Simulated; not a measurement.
# CaGe3N: one candidate of a structure search, part 2 of 3

Aim: relax a trial structure of CaGe3N and see where it ends.

DFT PBE, scalar-relativistic, plane waves, PAW. The steps go on from the part before.

### 3 Coarse relaxation

input.yaml, as its differences from that of step 2:

```diff
@@ -24 +24,6 @@
   eigenvalues: true
+relax:
+  adjacent_minimum: "off"
+  f_tol: 0.04
+  max_steps: 70
+  cell: { stress_tol: 0.4 }
```

Command:

```
$ dft run input.yaml --threads 1 --pin off --max-ram 2560MiB --backend cpu --events-out ev --progress --plain --runs-dir out
```

Output:

```text
Warning: RAYON_NUM_THREADS=1 ignored (pool sized by the plan → 1); use --threads N
Engine: dft, x86_64-unknown-linux-gnu
[... 5 set-up lines as earlier in the session ...]
  parameter kappa = 0.804
  parameter beta = 0.06672455060314922
  exchange = pbe_x(kappa = kappa, mu = beta*pi^2/3)
  correlation = pbe_c(beta = beta)
Crystal: 5 atoms, lattice volume = 76.383 Å³
Basis set: ecut = 420 eV, 1503 PW (Γ), exchange–correlation on 60×60×60 points (8 copies of the dense FFT grid, shifted against one another)
Bands: 35, of which v1, the nominal top of the filled ones, is band 29 counted from 1 (28 counted from 0)
[... 1 set-up line as earlier in the session ...]
Space group: Pm-3m (ITA 221), of the structure as read, at distance tolerance 4.2e-5 Å
k-points: 10 of 64
Non-local potential: Ca, projectors of the file, l = 0: 3, l = 1: 2, l = 2: 2
Non-local potential: Ge, projectors of the file, l = 0: 2, l = 1: 2, l = 2: 3, l = 3: 1
Non-local potential: N, projectors of the file, l = 0: 2, l = 1: 2, l = 2: 1
PAW form: soft (Blöchl's): semilocal exchange-correlation on the pseudo side does not see the compensation charge
PAW one-centre angular grid: Ca, 110 points (default); XC on 64 Gauss nodes
PAW one-centre angular grid: Ge, 590 points (default); XC on 64 Gauss nodes
PAW one-centre angular grid: N, 110 points (default); XC on 64 Gauss nodes
Initial density: superposition of atomic densities (neutral atoms: chi_scale 0, normalization atom), corrected by the library's trained network
Initial wavefunctions: pseudopotential atomic-orbital guess
Functional: x = pbe(κ = 0.804, μ = 0.2195149727645171), c = pbe(β = 0.06672455060314922)
SCF iter   1: F=—  HF=-15083.167132 eV  |F-HF|=—  |Δ(HF+E_count)|=         —  Δρ=3.24e-2  dr2=1.47e0  ethr=1.77e-3  ⟨swp⟩=7.0  Hψ=1439  notcnv=0
preconditioner: auto → Resta (q_TF=auto, 2.598 Å⁻¹)  ε∞=3.3  [insulator: Δε(μ)=0.131 eV  Ē_g=20.655 eV  σ=0.100 eV  W_gap=0.59  n_scr=26 (ndim 8)  ℏωp=31.5 eV  f_vac=0.000  D(μ)=3.73/eV (n_scr^D=32)  ε∞_Penn≈3.3]
SCF iter   2: F=—  HF=-15082.993949 eV  |F-HF|=—  |Δ(HF+E_count)|=   1.73e-1  Δρ=8.52e-3  dr2=1.21e-1  ethr=1.77e-3  ⟨swp⟩=2.0  Hψ=472  notcnv=0  defer=10
preconditioner: auto → Kerker (q_TF=auto, 2.598 Å⁻¹)  [metal: Δε(μ)=0.039 eV  Ē_g=20.763 eV  σ=0.100 eV  W_gap=0.21  n_scr=26 (ndim 8)  ℏωp=31.5 eV  f_vac=0.000  D(μ)=5.95/eV (n_scr^D=80)]
SCF iter   3: F=—  HF=-15082.982644 eV  |F-HF|=—  |Δ(HF+E_count)|=   1.13e-2  Δρ=4.46e-3  dr2=1.51e-2  ethr=2.12e-4  ⟨swp⟩=1.9  Hψ=375  notcnv=0  defer=13
SCF iter   4: F=—  HF=-15082.981718 eV  |F-HF|=—  |Δ(HF+E_count)|=   9.26e-4  Δρ=1.47e-3  dr2=3.59e-3  ethr=2.64e-5  ⟨swp⟩=2.2  Hψ=447  notcnv=0  defer=13
SCF iter   5: F=—  HF=-15082.981371 eV  |F-HF|=—  |Δ(HF+E_count)|=   3.47e-4  Δρ=1.25e-3  dr2=2.43e-3  ethr=6.30e-6  ⟨swp⟩=1.1  Hψ=351  notcnv=0  defer=13
SCF iter   6: F=—  HF=-15082.981132 eV  |F-HF|=—  |Δ(HF+E_count)|=   2.40e-4  Δρ=9.31e-5  dr2=7.83e-6  ethr=4.27e-6  ⟨swp⟩=1.0  Hψ=337  notcnv=0  defer=13
SCF iter   7: F=—  HF=-15082.981271 eV  |F-HF|=—  |Δ(HF+E_count)|=   1.39e-4  Δρ=2.24e-5  dr2=3.46e-7  ethr=1.37e-8  ⟨swp⟩=2.0  Hψ=617  notcnv=0  defer=13
SCF iter   8: F=-15082.981271 eV  HF=-15082.981271 eV  |F-HF|=9.17e-9  |Δ(HF+E_count)|=   2.05e-7  Δρ=3.54e-6  dr2=1.66e-8  ethr=1.75e-10  ⟨swp⟩=8.1  Hψ=1494  notcnv=0
SCF 1 converged in 8 iterations: F = -15082.981271 eV  dr2 = 1.66e-8
relax step   1: F+E_penalty+E_count = -15082.98127083 eV  Δ(F+E_penalty+E_count) = +0.000e0 eV  max|allowed force component| = 3.021e-29 eV/Å  Δτ_max = 0.0000 Å  P = +17.671 GPa  Ω = 76.383 Å³  (8 SCF iters, dr2 threshold 1.00e-7 eV, accepted)
Crystal: 5 atoms, lattice volume = 88.041 Å³
Basis set: ecut = 420 eV, 1743 PW (Γ), exchange–correlation on 60×60×60 points (8 copies of the dense FFT grid, shifted against one another)
Initial density: handed on by an earlier stage of this run
Initial wavefunctions: those handed on with the density
iter 1 solved again at ethr=1.09e-3 eV; its pass at ethr=3.10e-3 eV (dr2=6.22e-1 eV) is discarded
SCF iter   1: F=—  HF=-15083.762357 eV  |F-HF|=—  |Δ(HF+E_count)|=         —  Δρ=1.46e-2  dr2=6.22e-1  ethr=1.09e-3  ⟨swp⟩=1.0  Hψ=1688  notcnv=0
preconditioner: auto → Resta (q_TF=auto, 2.538 Å⁻¹)  ε∞=3.0  [insulator: Δε(μ)=0.142 eV  Ē_g=20.573 eV  σ=0.100 eV  W_gap=0.67  n_scr=26 (ndim 8)  ℏωp=29.3 eV  f_vac=0.000  D(μ)=3.93/eV (n_scr^D=32)  ε∞_Penn≈3.0]
SCF iter   2: F=—  HF=-15083.659091 eV  |F-HF|=—  |Δ(HF+E_count)|=   1.03e-1  Δρ=7.00e-3  dr2=5.14e-2  ethr=1.09e-3  ⟨swp⟩=2.5  Hψ=458  notcnv=0
preconditioner: auto → Kerker (q_TF=auto, 2.538 Å⁻¹)  [metal: Δε(μ)=0.017 eV  Ē_g=20.384 eV  σ=0.100 eV  W_gap=0.10  n_scr=26 (ndim 8)  ℏωp=29.3 eV  f_vac=0.000  D(μ)=8.29/eV (n_scr^D=92)]
SCF iter   3: F=—  HF=-15083.652605 eV  |F-HF|=—  |Δ(HF+E_count)|=   6.49e-3  Δρ=4.41e-3  dr2=2.42e-2  ethr=9.01e-5  ⟨swp⟩=1.0  Hψ=366  notcnv=0
SCF iter   4: F=—  HF=-15083.646149 eV  |F-HF|=—  |Δ(HF+E_count)|=   6.46e-3  Δρ=1.36e-3  dr2=1.82e-3  ethr=4.25e-5  ⟨swp⟩=2.0  Hψ=488  notcnv=0
SCF iter   5: F=—  HF=-15083.645119 eV  |F-HF|=—  |Δ(HF+E_count)|=   1.03e-3  Δρ=4.69e-4  dr2=1.32e-4  ethr=3.20e-6  ⟨swp⟩=2.0  Hψ=577  notcnv=0
SCF iter   6: F=—  HF=-15083.645180 eV  |F-HF|=—  |Δ(HF+E_count)|=   6.12e-5  Δρ=9.97e-5  dr2=1.00e-5  ethr=2.32e-7  ⟨swp⟩=2.0  Hψ=419  notcnv=0
SCF iter   7: F=-15083.645181 eV  HF=-15083.645181 eV  |F-HF|=3.90e-8  |Δ(HF+E_count)|=   4.99e-7  Δρ=2.01e-5  dr2=3.14e-7  ethr=8.77e-10  ⟨swp⟩=4.7  Hψ=1526  notcnv=0
SCF 2 converged in 7 iterations: F = -15083.645181 eV  dr2 = 3.14e-7
relax step   2: F+E_penalty+E_count = -15083.64518073 eV  Δ(F+E_penalty+E_count) = -6.639e-1 eV  max|allowed force component| = 1.079e-29 eV/Å  Δτ_max = 0.0000 Å  P = +2.616 GPa  Ω = 88.041 Å³  energy of the carried Pulay correction = -1.000e-2 eV  (7 SCF iters, dr2 threshold 5.00e-7 eV, accepted)
Crystal: 5 atoms, lattice volume = 90.437 Å³
Basis set: ecut = 420 eV, 1791 PW (Γ), exchange–correlation on 60×60×60 points (8 copies of the dense FFT grid, shifted against one another)
iter 1 solved again at ethr=3.76e-5 eV; its pass at ethr=3.10e-3 eV (dr2=2.14e-2 eV) is discarded
SCF iter   1: F=—  HF=-15083.670689 eV  |F-HF|=—  |Δ(HF+E_count)|=         —  Δρ=2.69e-3  dr2=2.14e-2  ethr=3.76e-5  ⟨swp⟩=1.0  Hψ=1703  notcnv=0
preconditioner: auto → Kerker (q_TF=auto, 2.526 Å⁻¹)  [metal: Δε(μ)=0.027 eV  Ē_g=20.270 eV  σ=0.100 eV  W_gap=0.15  n_scr=26 (ndim 8)  ℏωp=29.0 eV  f_vac=0.000  D(μ)=7.22/eV (n_scr^D=80)]
SCF iter   2: F=—  HF=-15083.668396 eV  |F-HF|=—  |Δ(HF+E_count)|=   2.29e-3  Δρ=1.14e-3  dr2=4.79e-3  ethr=3.76e-5  ⟨swp⟩=1.2  Hψ=352  notcnv=0
SCF iter   3: F=—  HF=-15083.667330 eV  |F-HF|=—  |Δ(HF+E_count)|=   1.07e-3  Δρ=6.44e-4  dr2=5.56e-4  ethr=8.41e-6  ⟨swp⟩=2.0  Hψ=392  notcnv=0
SCF iter   4: F=—  HF=-15083.667228 eV  |F-HF|=—  |Δ(HF+E_count)|=   1.02e-4  Δρ=2.52e-4  dr2=4.57e-5  ethr=9.75e-7  ⟨swp⟩=2.0  Hψ=627  notcnv=0
SCF iter   5: F=—  HF=-15083.667134 eV  |F-HF|=—  |Δ(HF+E_count)|=   9.47e-5  Δρ=6.74e-5  dr2=3.62e-6  ethr=8.02e-8  ⟨swp⟩=2.0  Hψ=626  notcnv=0
SCF iter   6: F=—  HF=-15083.667134 eV  |F-HF|=—  |Δ(HF+E_count)|=   7.73e-7  Δρ=1.87e-5  dr2=5.58e-7  ethr=8.77e-10  ⟨swp⟩=6.5  Hψ=1378  notcnv=0
SCF iter   7: F=-15083.667134 eV  HF=-15083.667134 eV  |F-HF|=2.59e-9  |Δ(HF+E_count)|=   1.55e-8  Δρ=2.71e-6  dr2=5.39e-9  ethr=8.77e-10  ⟨swp⟩=3.8  Hψ=983  notcnv=0
SCF 3 converged in 7 iterations: F = -15083.667134 eV  dr2 = 5.39e-9
relax step   3: F+E_penalty+E_count = -15083.66713445 eV  Δ(F+E_penalty+E_count) = -2.195e-2 eV  max|allowed force component| = 1.045e-29 eV/Å  Δτ_max = 0.0000 Å  P = +0.613 GPa  Ω = 90.437 Å³  energy of the carried Pulay correction = -1.189e-2 eV  (7 SCF iters, dr2 threshold 5.00e-7 eV, accepted)
Crystal: 5 atoms, lattice volume = 91.196 Å³
iter 1 solved again at ethr=3.55e-6 eV; its pass at ethr=3.10e-3 eV (dr2=2.02e-3 eV) is discarded
SCF iter   1: F=—  HF=-15083.668421 eV  |F-HF|=—  |Δ(HF+E_count)|=         —  Δρ=8.32e-4  dr2=2.06e-3  ethr=3.55e-6  ⟨swp⟩=2.0  Hψ=1494  notcnv=0
preconditioner: auto → Kerker (q_TF=auto, 2.523 Å⁻¹)  [metal: Δε(μ)=0.097 eV  Ē_g=20.194 eV  σ=0.100 eV  W_gap=0.44  n_scr=26 (ndim 8)  ℏωp=28.8 eV  f_vac=0.000  D(μ)=7.49/eV (n_scr^D=80)]
SCF iter   2: F=—  HF=-15083.668207 eV  |F-HF|=—  |Δ(HF+E_count)|=   2.14e-4  Δρ=3.48e-4  dr2=4.48e-4  ethr=3.55e-6  ⟨swp⟩=1.4  Hψ=354  notcnv=0
SCF iter   3: F=—  HF=-15083.668067 eV  |F-HF|=—  |Δ(HF+E_count)|=   1.40e-4  Δρ=1.92e-4  dr2=5.16e-5  ethr=7.85e-7  ⟨swp⟩=2.0  Hψ=392  notcnv=0
SCF iter   4: F=—  HF=-15083.668057 eV  |F-HF|=—  |Δ(HF+E_count)|=   1.02e-5  Δρ=7.89e-5  dr2=4.50e-6  ethr=9.05e-8  ⟨swp⟩=2.0  Hψ=626  notcnv=0
iter 5 did not close the SCF: its close was put off for the readings that it lacked (scf_convergence_deferred on its scf_iter line)
SCF iter   5: F=-15083.668051 eV  HF=-15083.668051 eV  |F-HF|=4.42e-10  |Δ(HF+E_count)|=   5.96e-6  Δρ=2.06e-5  dr2=3.35e-7  ethr=7.89e-9  ⟨swp⟩=2.0  Hψ=624  notcnv=0
SCF iter   6: F=-15083.668051 eV  HF=-15083.668051 eV  |F-HF|=2.10e-9  |Δ(HF+E_count)|=   7.78e-8  Δρ=3.97e-6  dr2=1.31e-8  ethr=5.87e-10  ⟨swp⟩=3.0  Hψ=1195  notcnv=0
SCF 4 converged in 6 iterations: F = -15083.668051 eV  dr2 = 1.31e-8
relax step   4: F+E_penalty+E_count = -15083.66805074 eV  Δ(F+E_penalty+E_count) = -9.163e-4 eV  max|allowed force component| = 7.994e-30 eV/Å  Δτ_max = 0.0000 Å  P = +0.025 GPa  Ω = 91.196 Å³  energy of the carried Pulay correction = -1.247e-2 eV  (6 SCF iters, dr2 threshold 5.00e-7 eV, accepted)
Basis set: ecut = 420 eV, 1791 PW (Γ), exchange–correlation on 64×64×64 points (8 copies of the dense FFT grid, shifted against one another)
Initial wavefunctions: pseudopotential atomic-orbital guess (no wavefunctions were taken with the density)
iter 1 solved again at ethr=6.92e-6 eV; its pass at ethr=3.10e-3 eV (dr2=3.94e-3 eV) is discarded
SCF iter   1: F=—  HF=-15083.646561 eV  |F-HF|=—  |Δ(HF+E_count)|=         —  Δρ=3.50e-3  dr2=2.26e-3  ethr=6.92e-6  ⟨swp⟩=2.0  Hψ=1932  notcnv=0
preconditioner: auto → Kerker (q_TF=auto, 2.523 Å⁻¹)  [metal: Δε(μ)=0.095 eV  Ē_g=20.184 eV  σ=0.100 eV  W_gap=0.43  n_scr=26 (ndim 8)  ℏωp=28.8 eV  f_vac=0.000  D(μ)=7.47/eV (n_scr^D=80)]
SCF iter   2: F=—  HF=-15083.684259 eV  |F-HF|=—  |Δ(HF+E_count)|=   3.77e-2  Δρ=1.68e-3  dr2=8.25e-5  ethr=3.96e-6  ⟨swp⟩=2.0  Hψ=379  notcnv=0
SCF iter   3: F=—  HF=-15083.695268 eV  |F-HF|=—  |Δ(HF+E_count)|=   1.10e-2  Δρ=5.41e-4  dr2=2.09e-5  ethr=1.45e-7  ⟨swp⟩=2.1  Hψ=460  notcnv=0
SCF iter   4: F=—  HF=-15083.696431 eV  |F-HF|=—  |Δ(HF+E_count)|=   1.16e-3  Δρ=9.64e-5  dr2=2.53e-6  ethr=3.66e-8  ⟨swp⟩=2.0  Hψ=549  notcnv=0
SCF iter   5: F=—  HF=-15083.696457 eV  |F-HF|=—  |Δ(HF+E_count)|=   2.62e-5  Δρ=1.56e-5  dr2=3.49e-7  ethr=4.44e-9  ⟨swp⟩=2.0  Hψ=621  notcnv=0
SCF iter   6: F=—  HF=-15083.696457 eV  |F-HF|=—  |Δ(HF+E_count)|=   1.25e-8  Δρ=4.42e-6  dr2=2.34e-8  ethr=6.13e-10  ⟨swp⟩=2.0  Hψ=436  notcnv=0
SCF iter   7: F=-15083.696457 eV  HF=-15083.696457 eV  |F-HF|=6.88e-10  |Δ(HF+E_count)|=   4.00e-9  Δρ=1.18e-6  dr2=1.43e-9  ethr=5.61e-12  ⟨swp⟩=4.0  Hψ=1057  notcnv=0
SCF 5 converged in 7 iterations: F = -15083.696457 eV  dr2 = 1.43e-9
relax step   5: F+E_penalty+E_count = -15083.69645711 eV  Δ(F+E_penalty+E_count) = -2.841e-2 eV  max|allowed force component| = 1.520e-29 eV/Å  Δτ_max = 0.0000 Å  P = +0.458 GPa  Ω = 91.196 Å³  stress off target by 4.58e-1 GPa  SCF on the basis re-selected at this cell (its energy is not comparable with the rows above)  (7 SCF iters)
basis re-selected at this cell: Δ(F+E_penalty+E_count) = -2.841e-2 eV, ΔP = +0.433 GPa vs the last step (what re-selecting the basis moved, of the pressure what is left beyond the Pulay correction that the steps carried, after the strain that the cell walked since its last selection, with what the two solves' SCF thresholds leave and, on support functions, any second-order correction that the steps lacked; it is no measure of the basis error at this ecutwfc). The dense FFT grid was sized anew with the basis: this SCF ran on 32×32×32 points, the steps before it on 30×30×30, so part of this shift can come from that change (see relax.cell in the input reference). This SCF's stress stands 4.58e-1 GPa from its target on what of the cell is left free (relax.cell.stress_tol is 4.00e-1 GPa) and its largest allowed force component is 1.52e-29 eV/Å (relax.f_tol is 4.00e-2 eV/Å): not within both, so this SCF does not close the relaxation
Crystal: 5 atoms, lattice volume = 91.794 Å³
iter 1 solved again at ethr=2.28e-6 eV; its pass at ethr=3.10e-3 eV (dr2=1.30e-3 eV) is discarded
SCF iter   1: F=—  HF=-15083.697034 eV  |F-HF|=—  |Δ(HF+E_count)|=         —  Δρ=6.76e-4  dr2=1.34e-3  ethr=2.28e-6  ⟨swp⟩=1.1  Hψ=1311  notcnv=0
preconditioner: auto → Kerker (q_TF=auto, 2.520 Å⁻¹)  [metal: Δε(μ)=0.110 eV  Ē_g=20.171 eV  σ=0.100 eV  W_gap=0.50  n_scr=26 (ndim 8)  ℏωp=28.7 eV  f_vac=0.000  D(μ)=7.47/eV (n_scr^D=80)]
SCF iter   2: F=—  HF=-15083.696899 eV  |F-HF|=—  |Δ(HF+E_count)|=   1.35e-4  Δρ=2.73e-4  dr2=2.74e-4  ethr=2.28e-6  ⟨swp⟩=1.2  Hψ=352  notcnv=0
SCF iter   3: F=—  HF=-15083.696969 eV  |F-HF|=—  |Δ(HF+E_count)|=   6.95e-5  Δρ=1.50e-4  dr2=3.28e-5  ethr=4.82e-7  ⟨swp⟩=2.0  Hψ=388  notcnv=0
SCF iter   4: F=—  HF=-15083.696961 eV  |F-HF|=—  |Δ(HF+E_count)|=   7.23e-6  Δρ=6.18e-5  dr2=3.17e-6  ethr=5.75e-8  ⟨swp⟩=2.0  Hψ=626  notcnv=0
iter 5 did not close the SCF: its close was put off for the readings that it lacked (scf_convergence_deferred on its scf_iter line)
SCF iter   5: F=-15083.696958 eV  HF=-15083.696958 eV  |F-HF|=4.87e-9  |Δ(HF+E_count)|=   3.36e-6  Δρ=1.60e-5  dr2=2.02e-7  ethr=5.56e-9  ⟨swp⟩=2.0  Hψ=625  notcnv=0
SCF iter   6: F=-15083.696958 eV  HF=-15083.696958 eV  |F-HF|=3.06e-9  |Δ(HF+E_count)|=   5.10e-8  Δρ=3.03e-6  dr2=5.70e-9  ethr=3.55e-10  ⟨swp⟩=2.7  Hψ=1144  notcnv=0
the search or the solves at the SCF's close seem to have found levels that the self-consistency loop had missed (the run counts 2). By its estimate they hold under 1e-12 electrons; where the run keeps them, the occupations were computed again with them
SCF 6 converged in 6 iterations: F = -15083.696958 eV  dr2 = 5.70e-9
relax step   6: F+E_penalty+E_count = -15083.69695805 eV  Δ(F+E_penalty+E_count) = -5.009e-4 eV  max|allowed force component| = 5.348e-29 eV/Å  Δτ_max = 0.0000 Å  P = +0.041 GPa  Ω = 91.794 Å³  energy of the carried Pulay correction = -4.249e-4 eV  (6 SCF iters, dr2 threshold 5.00e-7 eV, accepted)
iter 1 solved again at ethr=6.60e-7 eV; its pass at ethr=3.10e-3 eV (dr2=3.76e-4 eV) is discarded
SCF iter   1: F=—  HF=-15083.693987 eV  |F-HF|=—  |Δ(HF+E_count)|=         —  Δρ=7.69e-4  dr2=1.57e-5  ethr=6.60e-7  ⟨swp⟩=2.8  Hψ=2213  notcnv=0
preconditioner: auto → Kerker (q_TF=auto, 2.520 Å⁻¹)  [metal: Δε(μ)=0.107 eV  Ē_g=20.160 eV  σ=0.100 eV  W_gap=0.49  n_scr=26 (ndim 8)  ℏωp=28.7 eV  f_vac=0.000  D(μ)=7.55/eV (n_scr^D=80)]
SCF iter   2: F=—  HF=-15083.696685 eV  |F-HF|=—  |Δ(HF+E_count)|=   2.70e-3  Δρ=3.89e-4  dr2=2.95e-6  ethr=2.75e-8  ⟨swp⟩=2.0  Hψ=385  notcnv=0
SCF iter   3: F=—  HF=-15083.697479 eV  |F-HF|=—  |Δ(HF+E_count)|=   7.93e-4  Δρ=5.81e-5  dr2=7.15e-8  ethr=5.17e-9  ⟨swp⟩=1.9  Hψ=378  notcnv=0
iter 4 did not close the SCF: its close was put off for the readings that it lacked (scf_convergence_deferred on its scf_iter line)
SCF iter   4: F=-15083.697497 eV  HF=-15083.697497 eV  |F-HF|=1.72e-9  |Δ(HF+E_count)|=   1.80e-5  Δρ=1.41e-6  dr2=1.88e-9  ethr=1.26e-10  ⟨swp⟩=2.0  Hψ=428  notcnv=0
iter 5 did not close the SCF: its close was put off for the readings that it lacked (scf_convergence_deferred on its scf_iter line)
SCF iter   5: F=-15083.697497 eV  HF=-15083.697497 eV  |F-HF|=8.88e-10  |Δ(HF+E_count)|=  9.46e-11  Δρ=7.71e-7  dr2=5.15e-10  ethr=3.29e-12  ⟨swp⟩=2.0  Hψ=625  notcnv=0
SCF iter   6: F=-15083.697497 eV  HF=-15083.697497 eV  |F-HF|=4.18e-11  |Δ(HF+E_count)|=  3.42e-10  Δρ=2.28e-7  dr2=9.01e-11  ethr=1.00e-12  ⟨swp⟩=2.0  Hψ=995  notcnv=0
SCF 7 converged in 6 iterations: F = -15083.697497 eV  dr2 = 9.01e-11
relax step   7: F+E_penalty+E_count = -15083.69749655 eV  Δ(F+E_penalty+E_count) = -5.385e-4 eV  max|allowed force component| = 2.377e-29 eV/Å  Δτ_max = 0.0000 Å  P = +0.039 GPa  Ω = 91.794 Å³  stress off target by 3.86e-2 GPa  SCF on the basis re-selected at this cell (its energy is not comparable with the rows above)  (6 SCF iters)
basis re-selected at this cell: Δ(F+E_penalty+E_count) = -5.385e-4 eV, ΔP = -0.002 GPa vs the last step (what re-selecting the basis moved, of the pressure what is left beyond the Pulay correction that the steps carried, after the strain that the cell walked since its last selection, with what the two solves' SCF thresholds leave and, on support functions, any second-order correction that the steps lacked; it is no measure of the basis error at this ecutwfc). This SCF's stress stands 3.86e-2 GPa from its target on what of the cell is left free (relax.cell.stress_tol is 4.00e-1 GPa) and its largest allowed force component is 2.38e-29 eV/Å (relax.f_tol is 4.00e-2 eV/Å): within both
SCF converged after 6 iterations
Free energy (F): -15083.697497 eV
Harris-Foulkes:  -15083.697497 eV  (|F-HF|=4.18e-11)
Internal energy: -15083.659712 eV  (E = F + TS)
E sigma→0 (E₀):  -15083.678604 eV
Entropy (-TS):   -0.037785 eV (-7.557 meV/atom)
Fermi energy:    9.794962 eV
--- Per-component energies (eV) ---
  E_band       = -494.583603
  E_kinetic    = 736.497499
  E_local      = -7702.831858  (includes V_loc(G=0)·N_el)
  E_nonlocal   = 1356.909347
  E_hartree    = 3279.283172
  E_xc         = -422.973150
  E_vxc        = -439.731537  (∫ρ·V_xc dr)
  E_paw        = -7035.049117  (= ΣΔE_a)
  E_vpaw       = -1003.994318  (= ΣTr[D̂ρ^β])
  E_aug_tail   = 0.000769  (compensation charges beyond the density's cutoff)
  E_ewald      = -5295.496374
  E_smearing   = -0.037785  (= −TS)
  E_closure    = 0.000000  (closes the sum)
  Σ components = -15083.697497   (vs F -15083.697497, Δ=0.00e0)
--- Forces (eV/Å), atoms counted from 1 ---
  atom   1  Ca    -0.00000000    -0.00000000     0.00000000
  atom   2  Ge     0.00000000     0.00000000     0.00000000
  atom   3  Ge     0.00000000     0.00000000    -0.00000000
  atom   4  Ge    -0.00000000    -0.00000000    -0.00000000
  atom   5  N     -0.00000000     0.00000000     0.00000000
  max |Σ_I F_I| component: 2.84e-29 eV/Å
--- Stress (GPa, compression-positive) ---
        0.038609      -0.000000       0.000000
       -0.000000       0.038609      -0.000000
        0.000000      -0.000000       0.038609
  P = ⅓ Tr σ = 0.0386 GPa (0.386 kbar)
--- Band table (eV; the first three rows and the last of 10) ---
  k-point 0: bands = ["-30.8453", "-14.8952", "-14.8421", "-14.8421", "-14.8421", "-14.7967", "-14.7967", "-14.7920", "-14.7920", "-14.7861", "-14.7861", "-14.7861", "-14.7626", "-14.7626", "-14.7626", "-14.7491", "-11.9044", "-11.9044", "-11.9044", "-5.5386", "1.9388", "3.5891", "3.5891", "4.2097", "4.2097", "4.2097", "10.7079", "10.7079", "10.7079", "11.7564", "11.7564", "11.7564", "12.7799", "12.7799", "12.8529"]
  k-point 1: bands = ["-30.8449", "-14.8819", "-14.8410", "-14.8313", "-14.8313", "-14.8054", "-14.7957", "-14.7923", "-14.7877", "-14.7877", "-14.7872", "-14.7871", "-14.7742", "-14.7742", "-14.7626", "-14.7543", "-11.9195", "-11.9007", "-11.9007", "-5.4068", "1.0143", "2.6813", "3.7729", "4.3493", "4.3493", "7.0923", "9.7641", "9.7771", "10.2248", "10.2248", "10.6628", "10.6628", "13.0084", "13.3673", "14.6119"]
  k-point 2: bands = ["-30.8444", "-14.8635", "-14.8399", "-14.8196", "-14.8066", "-14.8066", "-14.8026", "-14.8026", "-14.7953", "-14.7920", "-14.7883", "-14.7864", "-14.7864", "-14.7783", "-14.7627", "-14.7626", "-11.9346", "-11.8969", "-11.8969", "-5.2589", "0.1940", "2.7594", "3.9915", "4.5060", "4.5060", "8.7573", "8.8092", "9.5804", "9.5804", "10.1905", "10.3558", "10.3558", "13.1824", "13.1898", "14.3047"]
  k-point 9: bands = ["-30.8429", "-14.8368", "-14.8368", "-14.8368", "-14.8109", "-14.8109", "-14.8109", "-14.8067", "-14.7965", "-14.7965", "-14.7965", "-14.7793", "-14.7793", "-14.7571", "-14.7571", "-14.7571", "-11.9240", "-11.9240", "-11.9240", "-4.8562", "0.9503", "0.9503", "0.9503", "6.4204", "6.4204", "6.4204", "9.7783", "9.7783", "9.7783", "11.5730", "11.8029", "14.1210", "14.1210", "14.6355", "14.6355"]
--- Relaxed structure (5 steps of the walk, 5 accepted, 2 SCFs on fresh bases) ---
  F+E_penalty+E_count = -15083.69749655 eV   max|allowed force component| = 2.377e-29 eV/Å   (the final SCF, on the basis selected at the relaxed cell)
  cell:  # Å, volume = 91.7936 Å³
    - [4.510978812085584, 9.30866139787164e-34, -1.5407439555097887e-33]
    - [1.4444474582904265e-33, 4.510978812085584, 0.0]
    - [-1.5407439555097887e-33, 0.0, 4.510978812085583]
  atoms:
    - { symbol: Ca, position: [1.3901170112872743e-35, -1.5603354208443316e-36, -9.456578308158749e-37] }
    - { symbol: Ge, position: [-7.565262645792503e-37, 0.49999999999999994, 0.5] }
    - { symbol: Ge, position: [0.49999999999999994, 1.7494669870535073e-36, 0.5] }
    - { symbol: Ge, position: [0.49999999999999994, 0.49999999999999994, -1.418486746223381e-36] }
    - { symbol: N, position: [0.49999999999999994, 0.49999999999999994, 0.5] }
```

Run time: 20 s. Hardware: 1 thread of Intel Xeon at 2.70GHz, shared host; peak memory 0.39 GiB.

Relaxation path:

```
step  E - E(step 1) (eV/cell)  largest force component (eV/Å)  pressure (GPa)  volume (Å³)
   1                   0.0000                          0.0000           17.67        76.38
   2                  -0.6639                          0.0000            2.62        88.04
   3                  -0.6859                          0.0000            0.61        90.44
   4                  -0.6868                          0.0000            0.03        91.20
   5                  -0.7152                          0.0000            0.46        91.20
   6                  -0.7157                          0.0000            0.04        91.79
   7                  -0.7162                          0.0000            0.04        91.79
```

Step 1 is the start. Steps 5, 7 each repeat the geometry before them on a plane-wave basis chosen anew, so the energy can jump there without any move.

|  | before | after | change |
| --- | --- | --- | --- |
| a (Å) | 4.243 | 4.511 | +6.3 % |
| b (Å) | 4.243 | 4.511 | +6.3 % |
| c (Å) | 4.243 | 4.511 | +6.3 % |
| volume (Å³/atom) | 15.28 | 18.36 | +20.2 % |
| shortest distance (Å) | 2.121 | 2.255 | +6.3 % |
| space group (0.01 Å) | Pm-3m | Pm-3m | same |

The run keeps the 48 symmetry operations of the start, so it could not have lowered the symmetry.

[end of part 2 of 3]
